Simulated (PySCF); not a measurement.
**MoF2: spin, charge, geometry and surroundings**

One physical setting of the base script is moved in each run, with the edits that it forces.

Computed with PySCF 2.14.0. Level: each script names its method and basis.

4 further runs of the same task are left out: 1 for a known fault of the program, 3 that didn't finish. Runs told in other sessions of the task aren't counted.

## 1. Where the work starts

MoF2: 3 atoms, charge 0, spin multiplicity 1.

Bond lengths: Mo1–F2 1.812 Å, Mo1–F3 1.812 Å. Angles: F2–Mo1–F3 142.4°.

## 2. The run that the others are compared with

The input, input.py:

```python
from pyscf import gto, scf, mp

mol = gto.M(
    atom='Mo 0 0 -0.1596; F 1.7149 0 0.4246; F -1.7149 0 0.4246',
    basis='crenbl',
    ecp={'Mo': 'crenbl', 'F': 'crenbl'},
    charge=0,
    spin=0,
    verbose=3,
)
mf = scf.RHF(mol)
mf.level_shift = 0.3
mf = mf.newton()
mf.kernel()
mp.MP2(mf).kernel()
mf.dip_moment()
print('orbital energies (hartree):', mf.mo_energy[..., max(0, mol.nelec[1]-3):mol.nelec[0]+3].round(4))
```

The run is started by

```sh
$ OMP_NUM_THREADS=1 python input.py
```

Its log is not repeated here.

It gives: E(SCF) = -115.043217 Eh, E(MP2) − E(SCF) = -0.51703 Eh, μ = 2.72 D (of the SCF density).

## 3. Coordinates × 1.25

Edit 1 changes geometry: coordinates × 1 → coordinates × 1.25.

input.py, as its differences from that of step 2:

```diff
@@ -3,3 +3,3 @@
 mol = gto.M(
-    atom='Mo 0 0 -0.1596; F 1.7149 0 0.4246; F -1.7149 0 0.4246',
+    atom='Mo 0 0 -0.1995; F 2.1436 0 0.5307; F -2.1436 0 0.5307',
     basis='crenbl',
```

The run is started by

```sh
$ OMP_NUM_THREADS=1 python input.py
```

Log:

```text
converged SCF energy = -114.962679545991
E(RMP2) = -115.476793169331  E_corr = -0.514113623339641
E(SCS-RMP2) = -115.458052702125  E_corr = -0.495373156134106
Dipole moment(X, Y, Z, Debye):  0.00000,  0.00000, -4.57674
orbital energies (hartree): [-0.5472 -0.3926 -0.3915 -0.0479  0.0015  0.0076]
```

Wall time 2.6 s (1 thread of Arm Neoverse N1, shared host).

Result: E(SCF) = -114.962680 Eh (+2.1915 eV from the base), E(MP2) − E(SCF) = -0.51411 Eh, μ = 4.58 D (of the SCF density).

On a stretched bond a closed-shell solution can lie well above a spin-broken one, which wasn't sought.

## 4. Coordinates × 3

Edit 2 changes geometry: coordinates × 1 → coordinates × 3.

input.py, as its differences from that of step 2:

```diff
@@ -3,3 +3,3 @@
 mol = gto.M(
-    atom='Mo 0 0 -0.1596; F 1.7149 0 0.4246; F -1.7149 0 0.4246',
+    atom='Mo 0 0 -0.4788; F 5.1447 0 1.2738; F -5.1447 0 1.2738',
     basis='crenbl',
```

The run is started by

```sh
$ OMP_NUM_THREADS=1 python input.py
```

Log:

```text
converged SCF energy = -114.486252371381
E(RMP2) = -115.18868353218  E_corr = -0.702431160799008
E(SCS-RMP2) = -115.20844974539  E_corr = -0.722197374008587
Dipole moment(X, Y, Z, Debye): -0.00003,  0.00000, -11.85939
orbital energies (hartree): [-0.3914 -0.3135 -0.3007 -0.2175 -0.1784 -0.1288]
```

Wall time 3.1 s (1 thread of Arm Neoverse N1, shared host).

Outcome: E(SCF) = -114.486252 Eh (+15.1558 eV from the base), E(MP2) − E(SCF) = -0.70243 Eh, μ = 11.86 D (of the SCF density).

On a stretched bond a closed-shell solution can lie well above a spin-broken one, which wasn't sought.

## 5. Quintet (UHF)

Edit 3 changes spin (2S): 0 → 4; SCF type: RHF → UHF.

The input, input.py:

```python
from pyscf import gto, scf, mp

mol = gto.M(
    atom='Mo 0 0 -0.1596; F 1.7149 0 0.4246; F -1.7149 0 0.4246',
    basis='crenbl',
    ecp={'Mo': 'crenbl', 'F': 'crenbl'},
    charge=0,
    spin=4,
    verbose=3,
)
mf = scf.UHF(mol)
mf.level_shift = 0.3
mf = mf.newton()
mf.kernel()
mp.MP2(mf).kernel()
mf.dip_moment()
print('orbital energies (hartree):', [e[max(0, n-3):n+3].round(4) for e, n in zip(mf.mo_energy, mol.nelec)])
```

The run is started by

```sh
$ OMP_NUM_THREADS=1 python input.py
```

Log:

```text
WARN: HOMO -0.12785111676531 >= LUMO -0.201341743510547

converged SCF energy = -115.175829129959  <S^2> = 6.0124563  2S+1 = 5.00498
E(UMP2) = -115.663970528398  E_corr = -0.488141398439039
E(SCS-UMP2) = -115.634439832758  E_corr = -0.458610702798752
Dipole moment(X, Y, Z, Debye): -0.00000,  0.00000, -2.22250
orbital energies (hartree): [array([-0.4526, -0.403 , -0.3498,  0.0334,  0.0354,  0.0589]), array([-0.6123, -0.6043, -0.6018,  0.0141,  0.0485,  0.0572])]
```

It took 3.3 s on 1 thread of Arm Neoverse N1, shared host; peak memory 0.17 GiB.

Result: E(SCF) = -115.175829 Eh (-3.6085 eV from the base), E(MP2) − E(SCF) = -0.48814 Eh, ⟨S²⟩ = 6.012, μ = 2.22 D (of the SCF density).

No search for the lowest state was made; open d or f shells can end in a higher solution.

## 6. Comparison

```csv
run,E(SCF) (hartree),from base (eV),SCF dipole (D),after the SCF
base,-115.043217,0,2.72,MP2 correlation -14.069 eV
coordinates × 1.25,-114.962680,+2.1915,4.58,MP2 correlation -13.990 eV
coordinates × 3,-114.486252,+15.1558,11.86,MP2 correlation -19.114 eV
quintet (UHF),-115.175829,-3.6085,2.22,MP2 correlation -13.283 eV
```

**Reading.** The largest comparable shift of the SCF energy, +15.156 eV, comes with the run “coordinates × 3”. The quintet solution found lies 3.61 eV below the base singlet at this geometry and level, so the base is not the lowest spin state.
